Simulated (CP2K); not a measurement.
Runs of CP2K 2026.2 on NiMoIrPdW. It takes space group P3m1 (No. 156, trigonal). The conventional cell has a = 2.766 Å, b = 2.766 Å, c = 11.023 Å, α = 90.00°, β = 90.00°, γ = 120.00°. Ni (site symmetry 3m) is surrounded by 3 Mo at 2.60 Å and 3 Pd at 2.71 Å and 6 Ni at 2.77 Å. Mo (site symmetry 3m) is surrounded by 3 Ni at 2.60 Å and 6 Mo at 2.77 Å and 3 Ir at 2.82 Å. Around Pd (site symmetry 3m) lie 3 Ni at 2.71 Å and 3 W at 2.74 Å and 6 Pd at 2.77 Å. Around Ir (site symmetry 3m) lie 3 W at 2.74 Å and 6 Ir at 2.77 Å and 3 Mo at 2.82 Å. Around W (site symmetry 3m) lie 3 Pd at 2.74 Å and 3 Ir at 2.74 Å and 6 W at 2.77 Å. The cell was built by a generator and needn't be a form met in nature.

```csv
task,level,potentials or basis,cell,k mesh,smearing,EPS_DEFAULT,EPS_SCF,MIXING METHOD,MIXING ALPHA,NBUFFER,gap on the mesh (eV),pressure (GPa),moment (μB),relaxed volume (Å³/atom),largest force (eV/Å)
relaxation of cell and atoms,PBE+D4,"GTH_POTENTIALS Ni GTH-PBE-q18, Pd GTH-PBE-q18, Ir GTH-PBE-q17, W GTH-PBE-q14; POTENTIAL_UZH Mo GTH-PBE-q14; DZVP-MOLOPT-SR-GTH, DZVP-MOLOPT-PBE-GTH basis",relaxed,8 × 8 × 2,fermi-dirac 0.05 eV,1.0E-10,5.0E-6,BROYDEN_MIXING,0.2,10,none,0.0,0.00,(b),-
atomic charges,PBE,"GTH_POTENTIALS Ni GTH-PBE-q18, Pd GTH-PBE-q18, Ir GTH-PBE-q17, W GTH-PBE-q14; POTENTIAL_UZH Mo GTH-PBE-q14; TZVP-MOLOPT-SR-GTH, TZVP-MOLOPT-PBE-GTH basis",as given,11 × 11 × 3,fermi-dirac 0.05 eV,1.0E-9,1.0E-6,PULAY_MIXING,0.4,6,none,-0.2,0.00,-,0.26
relaxation of cell and atoms,PBE+D3(BJ),"GTH_POTENTIALS Ni GTH-PBE-q18, Pd GTH-PBE-q18, Ir GTH-PBE-q17, W GTH-PBE-q14; POTENTIAL_UZH Mo GTH-PBE-q14; DZVP-MOLOPT-SR-GTH, DZVP-MOLOPT-PBE-GTH basis",relaxed,8 × 8 × 2,fermi-dirac 0.05 eV,1.0E-10,1.0E-6,BROYDEN_MIXING,0.2,10,none,0.0,0.00,(c),-
relaxation of cell and atoms,PBE,"GTH_POTENTIALS Ni GTH-PBE-q18, Pd GTH-PBE-q18, Ir GTH-PBE-q17, W GTH-PBE-q14; POTENTIAL_UZH Mo GTH-PBE-q14; TZVP-MOLOPT-SR-GTH, TZVP-MOLOPT-PBE-GTH basis",relaxed,8 × 8 × 2,fermi-dirac 0.1 eV,1.0E-9,5.0E-6,BROYDEN_MIXING,0.2,10,none,0.0,0.00,14.62,0.01
electron localisation function,PBE,"GTH_POTENTIALS Ni GTH-PBE-q18, Pd GTH-PBE-q18, Ir GTH-PBE-q17, W GTH-PBE-q14; POTENTIAL_UZH Mo GTH-PBE-q14; TZVP-MOLOPT-SR-GTH, TZVP-MOLOPT-PBE-GTH basis",as given,11 × 11 × 3,fermi-dirac 0.01 eV,1.0E-10,1.0E-6,PULAY_MIXING,0.4,6,none,-0.3,0.19,-,(a)
```

Alike in all rows: spin collinear, ferromagnetic start.

Fill in the values left out.

(a) 0.28; (b) 14.34; (c) 14.25.

Caveats: the basis of atomic orbitals isn't converged, which shifts pressures, moduli and gaps; the forces don't sum to zero, a sign of grid noise (some runs); pairwise dispersion overbinds metals, which lowers pressure and volume (some runs).

A k mesh can miss the band edges, and the runs leave out spin-orbit coupling on Ir, Mo, Pd, W.

A gap of «none» marks a metal or a gap under the smearing width.

Not every run made on this cell is shown here.

Time and hardware: 5 timed runs behind this (inputs of 5 atoms) needed 23 to 83 min of wall time each (median 29 min), on 6 threads of various Arm Neoverse and Intel Xeon processors. Of these: PBE cell relaxation, 24 min; PBE+D4 cell relaxation, 30 min; PBE+D3(BJ) cell relaxation, 83 min. Launch command of the longest: `OMP_NUM_THREADS=6 cp2k.psmp -i nimoirpdw_vcrelax.inp -o nimoirpdw_vcrelax.out`. This isn't a like-for-like benchmark. The hosts were shared with other jobs.
